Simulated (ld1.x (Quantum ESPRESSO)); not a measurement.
# A PAW potential for indium, from input to tests

Do these settings give a usable potential? It is generated, then checked for transferability, scattering, ghosts and hardness.

Method: ld1.x (Quantum ESPRESSO) 7.5, PBE, scalar-relativistic.

### Step 1. The atom and the settings

Typed settings, in words:

```json
{"element": "indium (In, Z = 49)", "type": "PAW", "frozen core": "[Kr]", "valence charge": "13", "reference configuration": "4d10 5s2 5p1", "partial waves": "5s (bound): rcut 1.70, rcutus 2.35 bohr; 5s channel at -0.15 Ry: rcut 1.70, rcutus 2.35 bohr; 5p (bound): rcut 2.65, rcutus 3.20 bohr; 5p channel at 2.4 Ry: rcut 2.65, rcutus 3.20 bohr; 4d (bound): rcut 1.35, rcutus 1.45 bohr; 4d channel at 0.25 Ry: rcut 1.35, rcutus 1.45 bohr", "local potential": "all-electron potential smoothed inside 1.25 bohr (lloc = -1)", "core correction": "Bessel-smoothed model core, default radius (core density twice the valence density)", "augmentation charge": "BESSEL, radius 1.00 bohr"}
```

The outer shells as boxes (Hund's rule for the drawing; the calculation is spin-unpolarised):

```
[Kr] core
4d [↑↓][↑↓][↑↓][↑↓][↑↓]
5s [↑↓]
5p [↑ ][  ][  ]
```

The nodes and maxima of the atom's own shells, from an earlier all-electron run, set the scale for the radii.

All-electron outer shells of the reference configuration (PBE, scalar-relativistic, ld1.x):

```tsv
shell	level (eV)	outermost node (bohr)	outermost maximum (bohr)
4s	-119.66	0.41	0.77
4p	-78.13	0.42	0.82
4d	-18.62	0.40	0.94
5s	-8.21	1.02	2.16
5p	-2.52	1.14	2.85
```

### Step 2. Generating the potential

Contents of In.in:

```
 &input
   title='In', zed=49., rel=1, dft='PBE', iswitch=3,
   config='[Kr] 4d10 5s2 5p1',
   nld=3, rlderiv=3.50, eminld=-3.0, emaxld=5.0, deld=0.02
 /
 &inputp
   pseudotype=3, lpaw=.true., tm=.true., lloc=-1, rcloc=1.25,
   nlcc=.true., new_core_ps=.true.,
   which_augfun='BESSEL', rmatch_augfun=1.00,
   file_pseudopw='In.UPF', file_wfcaegen='ae.wfc', file_wfcncgen='nc.wfc', file_beta='beta', file_chi='chi', file_wfcusgen='us.wfc'
 /
6
5S  1  0   2.00   0.00  1.70  2.35  0.0
5S  1  0   0.00  -0.15  1.70  2.35  0.0
5P  2  1   1.00   0.00  2.65  3.20  0.0
5P  2  1   0.00   2.40  2.65  3.20  0.0
4D  3  2  10.00   0.00  1.35  1.45  0.0
4D  3  2   0.00   0.25  1.35  1.45  0.0
 &test
   configts(1)='4d10 5s2 5p1'
 /
```

Run with:

```
$ ld1.x < In.in > In.out
```

What the program wrote to In.out (without the banner and most projector matrices):

```text
     Program LD1 v.7.5
     --------------------------- All-electron run ----------------------------

     In
     scalar relativistic calculation

     atomic number is 49.00
     dft =PBE   lsd =0 sic =0 latt =0  beta=0.20 tr2=1.0E-14
     Exchange-correlation= PBE
                           (   1   4   3   4   0   0   0)
     mesh =1241 r(mesh) = 100.30140 a.u. xmin = -7.00 dx = 0.01250
     1 Ry =  13.60569312 eV, c = 137.03599908

     n l     nl                  e(Ry)          e(Ha)          e(eV)
     1 0     1S 1( 2.00)     -2039.9100     -1019.9550    -27754.3892
     2 0     2S 1( 2.00)      -305.4337      -152.7169     -4155.6374
     2 1     2P 1( 6.00)      -274.1375      -137.0687     -3729.8300
     3 0     3S 1( 2.00)       -57.9587       -28.9793      -788.5681
     3 1     3P 1( 6.00)       -47.7106       -23.8553      -649.1352
     4 0     4S 1( 2.00)        -8.7948        -4.3974      -119.6592
     4 1     4P 1( 6.00)        -5.7424        -2.8712       -78.1300
     3 2     3D 1(10.00)       -31.8038       -15.9019      -432.7123
     4 2     4D 1(10.00)        -1.3688        -0.6844       -18.6233
     5 0     5S 1( 2.00)        -0.6035        -0.3017        -8.2110
     5 1     5P 1( 1.00)        -0.1851        -0.0926        -2.5185

     final scf error:  6.5E-15 reached in  26 iterations

     Etot =  -11763.278081 Ry,   -5881.639040 Ha, -160047.551690 eV

     Ekin =   12261.098761 Ry,    6130.549381 Ha,  166820.747093 eV
     Encl =  -28443.021702 Ry,  -14221.510851 Ha, -386987.024767 eV
     Eh   =    4737.642377 Ry,    2368.821188 Ha,   64458.908302 eV
     Exc  =    -318.997517 Ry,    -159.498758 Ha,   -4340.182318 eV

     normalization and overlap integrals

     s(1S/1S) =  1.000000  <r> =   0.0297  <r2> =    0.0012  r(max) =   0.0192
     s(2S/2S) =  1.000000  <r> =   0.1285  <r2> =    0.0195  r(max) =   0.1090
     s(2P/2P) =  1.000000  <r> =   0.1122  <r2> =    0.0154  r(max) =   0.0870
     s(3S/3S) =  1.000000  <r> =   0.3486  <r2> =    0.1390  r(max) =   0.3153
     s(3P/3P) =  1.000000  <r> =   0.3471  <r2> =    0.1399  r(max) =   0.3075
     s(4S/4S) =  1.000000  <r> =   0.8480  <r2> =    0.8143  r(max) =   0.7658
     s(4P/4P) =  1.000000  <r> =   0.9218  <r2> =    0.9725  r(max) =   0.8152
     s(3D/3D) =  1.000000  <r> =   0.3243  <r2> =    0.1250  r(max) =   0.2581
     s(4D/4D) =  1.000000  <r> =   1.1828  <r2> =    1.6828  r(max) =   0.9354
     s(5S/5S) =  1.000000  <r> =   2.6097  <r2> =    7.8334  r(max) =   2.1612
     s(5P/5P) =  1.000000  <r> =   3.7447  <r2> =   16.6771  r(max) =   2.8453

     ------------------------ End of All-electron run ------------------------

     --------------------- Generating PAW atomic setup --------------------

      Generating local potential from pseudized AE potential:
      Matching radius rcloc =   1.2500

      Local pseudo, rcloc= 1.263 Estimated cut-off energy=    15.80 Ry

      Computing core charge for nlcc:

       r > 0.68 : true rho core
      Core charge pseudized with two Bessel functions
      Integrated core pseudo-charge :  13.42
      Wfc-us  5S rcutus= 2.359  Estimated cut-off energy=     8.24 Ry
      Wfc-us  5S rcutus= 2.359  Estimated cut-off energy=     9.04 Ry
      Wfc-us  5P rcutus= 3.184  Estimated cut-off energy=     7.51 Ry
      Wfc-us  5P rcutus= 3.184  Estimated cut-off energy=    15.90 Ry
      Wfc-us  4D rcutus= 1.467  Estimated cut-off energy=    54.29 Ry
      Wfc-us  4D rcutus= 1.467  Estimated cut-off energy=    66.38 Ry

     Required augmentation: BESSEL   radius:    1.000000
     Suggested rho cutoff for augmentation:  97.67 Ry

     Estimated PAW energy = -410.586341 Ryd

     The PAW screened D coefficients
     2.45349     1.99370     0.00000     0.00000     0.00000     0.00000
     1.99370     1.62133     0.00000     0.00000     0.00000     0.00000
     0.00000     0.00000     0.47285     0.69165     0.00000     0.00000
     0.00000     0.00000     0.69165     1.14228     0.00000     0.00000
     0.00000     0.00000     0.00000     0.00000    -0.60855    -0.31997
     0.00000     0.00000     0.00000     0.00000    -0.31997    -0.15634

     The PAW descreened D coefficients (US)
    -2.33150    -1.87664     0.00000     0.00000     0.00000     0.00000
    -1.87664    -1.51065     0.00000     0.00000     0.00000     0.00000
     0.00000     0.00000    -1.60442    -1.68174     0.00000     0.00000
     0.00000     0.00000    -1.68174    -2.25043     0.00000     0.00000
     0.00000     0.00000     0.00000     0.00000     3.10707     2.17223
     0.00000     0.00000     0.00000     0.00000     2.17223     1.50844

     ------------------- End of pseudopotential generation -------------------

     [... the all-electron block is printed once more ...]


     Computing logarithmic derivative in   3.49715
     Computing logarithmic derivative in   3.49715
     Computing the partial wave expansion
     R is outside the sphere for l=    0 j= 0.00
     R is outside the sphere for l=    0 j= 0.00
     R is outside the sphere for l=    1 j= 0.00
     R is outside the sphere for l=    1 j= 0.00
     R is outside the sphere for l=    2 j= 0.00
     R is outside the sphere for l=    2 j= 0.00

     ---------------------- Testing the pseudopotential ----------------------

     In
     scalar relativistic calculation

     atomic number is 49.00   valence charge is 13.00
     dft = SLA  PW   PBX  PBC   lsd =0 sic =0 latt =0  beta=0.20 tr2=1.0E-14
     mesh =1241 r(mesh) = 100.30140 xmin = -7.00 dx = 0.01250

     n l     nl             e AE (Ry)        e PS (Ry)    De AE-PS (Ry)
     3 2     4D   1(10.00)       -1.36879       -1.36880        0.00001
     1 0     5S   1( 2.00)       -0.60349       -0.60350        0.00000
     2 1     5P   1( 1.00)       -0.18511       -0.18511        0.00000

     eps = 2.2E-15  iter =  4

     Etot =  -11763.278081 Ry,   -5881.639040 Ha, -160047.551690 eV
     Etotps =  -410.586403 Ry,    -205.293202 Ha,   -5586.312606 eV

     Ekin =     220.544259 Ry,     110.272130 Ha,    3000.657508 eV
     Encl =    -415.362322 Ry,    -207.681161 Ha,   -5651.292288 eV
     Ehrt =     103.229147 Ry,      51.614574 Ha,    1404.504096 eV
     Ecxc =    -318.997488 Ry,    -159.498744 Ha,   -4340.181922 eV
     (Ecc =     -30.287144 Ry,     -15.143572 Ha,    -412.077593 eV)

     ---------------------- End of pseudopotential test ----------------------
```

It took 2.7 s on 1 thread of Neoverse-N1, shared host. This counts the later configuration tests of the new file too.

Partial waves on a coarse radial grid (AE all-electron, PS pseudo):

| r (bohr) | 4d AE | 4d PS | 5p AE | 5p PS |
| --- | --- | --- | --- | --- |
| 0.160 | -0.4657 | 0.0153 | 0.0536 | 0.0063 |
| 0.320 | -0.2958 | 0.1097 | 0.1010 | 0.0250 |
| 0.480 | 0.2899 | 0.3090 | -0.0897 | 0.0548 |
| 0.640 | 0.7365 | 0.5676 | -0.2078 | 0.0943 |
| 0.800 | 0.9495 | 0.7973 | -0.2048 | 0.1411 |
| 0.960 | 0.9904 | 0.9227 | -0.1250 | 0.1930 |
| 1.120 | 0.9363 | 0.9243 | -0.0141 | 0.2472 |
| 1.280 | 0.8405 | 0.8415 | 0.1001 | 0.3013 |
| 1.440 | 0.7324 | 0.7324 | 0.2044 | 0.3529 |
| 1.600 | 0.6271 | 0.6271 | 0.2937 | 0.4002 |
| 1.760 | 0.5311 | 0.5311 | 0.3670 | 0.4417 |
| 1.920 | 0.4467 | 0.4467 | 0.4252 | 0.4766 |
| 2.080 | 0.3741 | 0.3741 | 0.4701 | 0.5044 |
| 2.240 | 0.3124 | 0.3124 | 0.5033 | 0.5252 |
| 2.400 | 0.2603 | 0.2603 | 0.5265 | 0.5396 |
| 2.560 | 0.2167 | 0.2167 | 0.5413 | 0.5483 |
| 2.720 | 0.1801 | 0.1801 | 0.5491 | 0.5522 |
| 2.880 | 0.1496 | 0.1496 | 0.5510 | 0.5520 |
| 3.040 | 0.1242 | 0.1242 | 0.5481 | 0.5482 |
| 3.200 | 0.1031 | 0.1031 | 0.5413 | 0.5413 |
| 3.360 | 0.0855 | 0.0855 | 0.5313 | 0.5313 |
| 3.520 | 0.0709 | 0.0709 | 0.5189 | 0.5189 |
| 3.680 | 0.0588 | 0.0588 | 0.5045 | 0.5045 |
| 3.840 | 0.0487 | 0.0487 | 0.4887 | 0.4887 |
| 4.000 | 0.0404 | 0.0404 | 0.4719 | 0.4719 |
| 4.160 | 0.0334 | 0.0334 | 0.4544 | 0.4544 |

(Part 1 of 2 ends here.)
